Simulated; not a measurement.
**UCAM-B3LYP/def2-SVPD run of C2H3Ge (SMILES [C]#[C][GeH3])**

Aim: the vertical electron affinity of C2H3Ge at UCAM-B3LYP/def2-SVPD, from 2 runs. 

The results are computed with an electronic-structure code.

55 further runs of the same task are left out: 6 that didn't finish, 49 set aside as unsound or not needed. Runs told in other sessions of the task aren't counted.

### 1 The system as given

C2H3Ge: 6 atoms, total charge 0, spin state doublet. As SMILES, `[C]#[C][GeH3]`. Geometry: relaxed at PBE0-D4/def2-TZVP.

Bond lengths: C1–C2 1.211 Å, C2–Ge3 1.905 Å, Ge3–H4 1.532 Å, Ge3–H5 1.532 Å, Ge3–H6 1.532 Å. Angles: C1–C2–Ge3 180.0°, C2–Ge3–H4 108.1°, C2–Ge3–H5 108.1°, C2–Ge3–H6 108.1°, H4–Ge3–H5 110.8°, H4–Ge3–H6 110.8°, H5–Ge3–H6 110.8°.

### 2 The energy at UCAM-B3LYP/def2-SVPD

Input file run.yaml:

```yaml
crystal:
  periodic: [false, false, false]
  atoms:
    - symbol: C
      position_ang: [1.063000, -1.993700, 1.127200]
    - symbol: C
      position_ang: [0.554800, -1.039400, 0.581600]
    - symbol: Ge
      position_ang: [-0.244200, 0.461100, -0.277700]
    - symbol: H
      position_ang: [-1.482100, -0.028100, -1.035900]
    - symbol: H
      position_ang: [0.783700, 1.059700, -1.242900]
    - symbol: H
      position_ang: [-0.633000, 1.476400, 0.801400]
basis:
  gaussian: {orbitals: def2-SVPD}
magnetization: {spin_polarized: true, initial_magnetization: 1}
hamiltonian: {xc: {name: CAM-B3LYP}}
accuracy: high
output: {orbitals: {seedname: orbitals}}
```

Launch:

```bash
$ dft run run.yaml --threads 1 --pin off --max-ram 3480MiB --events-out events.jsonl --progress --plain --runs-dir runs
```

The program printed:

```text
Warning: RAYON_NUM_THREADS=1 ignored (pool sized by the plan → 1); use --threads N
Functional definition: CAM-B3LYP
  name "CAM-B3LYP"
  parameter alpha = 0.19
  parameter beta = 0.46
  parameter omega = 0.33/bohr
  parameter ac = 0.81
  exchange = (1 - alpha - beta)*b88_x + beta*b88_x_sr(omega) + alpha*exact_x + beta*exact_x_lr(omega)
  correlation = (1 - ac)*vwn5_c + ac*lyp_c
2013 factors; integrals over basis functions are off by at most 4.5e-9 eV
477 factors; integrals over basis functions are off by at most 2.0e-9 eV
mean field evaluation 1: about -58626.3928 eV, gradient 2.3e1 eV
mean field evaluation 2: about -58626.7762 eV, gradient 2.3e1 eV
mean field evaluation 4: about -58628.8807 eV, gradient 1.8e0 eV
mean field evaluation 8: about -58628.9888 eV, gradient 3.4e-1 eV
mean field evaluation 16: about -58628.9952 eV, gradient 8.0e-4 eV
mean field evaluation 32: about -58628.9952 eV, gradient 1.3e-7 eV
mean field -58628.99524560 eV, -2154.5758351156 hartree, gradient 3.3e-8 eV, S^2 0.778683; 2 other end points of the search recorded, 0 dependent functions left out
reference -58628.99526574 eV, -2154.5758358557 hartree; 24, 23 occupied and 78, 79 virtual orbitals, 2013 factors
Total energy: -58628.99526574 eV, -2154.5758358557 hartree
```

Wall time 22 s (1 thread of Arm Neoverse V1, shared host); peak memory 0.54 GiB.

### 3 The singlet anion at the same level

Input file input.yaml:

```yaml
crystal:
  periodic: [false, false, false]
  atoms:
    - {symbol: C, position_ang: [1.063000, -1.993700, 1.127200]}
    - {symbol: C, position_ang: [0.554800, -1.039400, 0.581600]}
    - {symbol: Ge, position_ang: [-0.244200, 0.461100, -0.277700]}
    - {symbol: H, position_ang: [-1.482100, -0.028100, -1.035900]}
    - {symbol: H, position_ang: [0.783700, 1.059700, -1.242900]}
    - {symbol: H, position_ang: [-0.633000, 1.476400, 0.801400]}
basis:
  gaussian: {orbitals: def2-SVPD}
hamiltonian: {xc: {name: CAM-B3LYP}}
total_charge: -1
accuracy: high
output: {orbitals: {seedname: orbitals}}
```

Launch:

```bash
$ dft run input.yaml --threads 1 --pin off --max-ram 3480MiB --events-out events.jsonl --progress --plain --runs-dir runs
```

The program printed, cut to the lines that bear on the results:

```text
Warning: RAYON_NUM_THREADS=1 ignored (pool sized by the plan → 1); use --threads N
[... 8 set-up lines as earlier in the session ...]
2014 factors; integrals over basis functions are off by at most 4.5e-9 eV
477 factors; integrals over basis functions are off by at most 2.0e-9 eV
mean field evaluation 1: about -58628.6961 eV, gradient 3.7e1 eV
mean field evaluation 2: about -58625.9160 eV, gradient 5.0e1 eV
mean field evaluation 4: about -58631.9902 eV, gradient 3.5e0 eV
mean field evaluation 8: about -58632.0860 eV, gradient 2.4e-1 eV
mean field evaluation 16: about -58632.0862 eV, gradient 1.2e-5 eV
mean field -58632.08616198 eV, -2154.6894241972 hartree, gradient 1.4e-8 eV, S^2 0.000000; 0 other end points of the search recorded, 0 dependent functions left out
reference -58632.08618064 eV, -2154.6894248831 hartree; 24, 24 occupied and 78, 78 virtual orbitals, 2014 factors
Total energy: -58632.08618064 eV, -2154.6894248831 hartree
```

Wall time 9.9 s (1 thread of Arm Neoverse V1, shared host); peak memory 0.39 GiB.

### 4 What came out

Level: UCAM-B3LYP/def2-SVPD.

| quantity | value |
| --- | --- |
| doublet C2H3Ge: total energy | -2154.57584 Eh |
| doublet C2H3Ge: HOMO energy (highest over α and β) | -9.63 eV |
| doublet C2H3Ge: LUMO energy (lowest over α and β) | -3.72 eV |
| doublet C2H3Ge: ⟨S²⟩ | 0.779 |
| singlet anion: total energy | -2154.68942 Eh |
| singlet anion: HOMO energy | -2.53 eV |
| singlet anion: LUMO energy | 4.25 eV |
| singlet anion: HOMO–LUMO gap (to an unbound level, set by the basis) | 6.78 eV |
| vertical electron affinity (to the singlet anion) | 3.091 eV |

**Reading.** At fixed nuclei the extra electron is bound by 3.09 eV (298 kJ/mol).
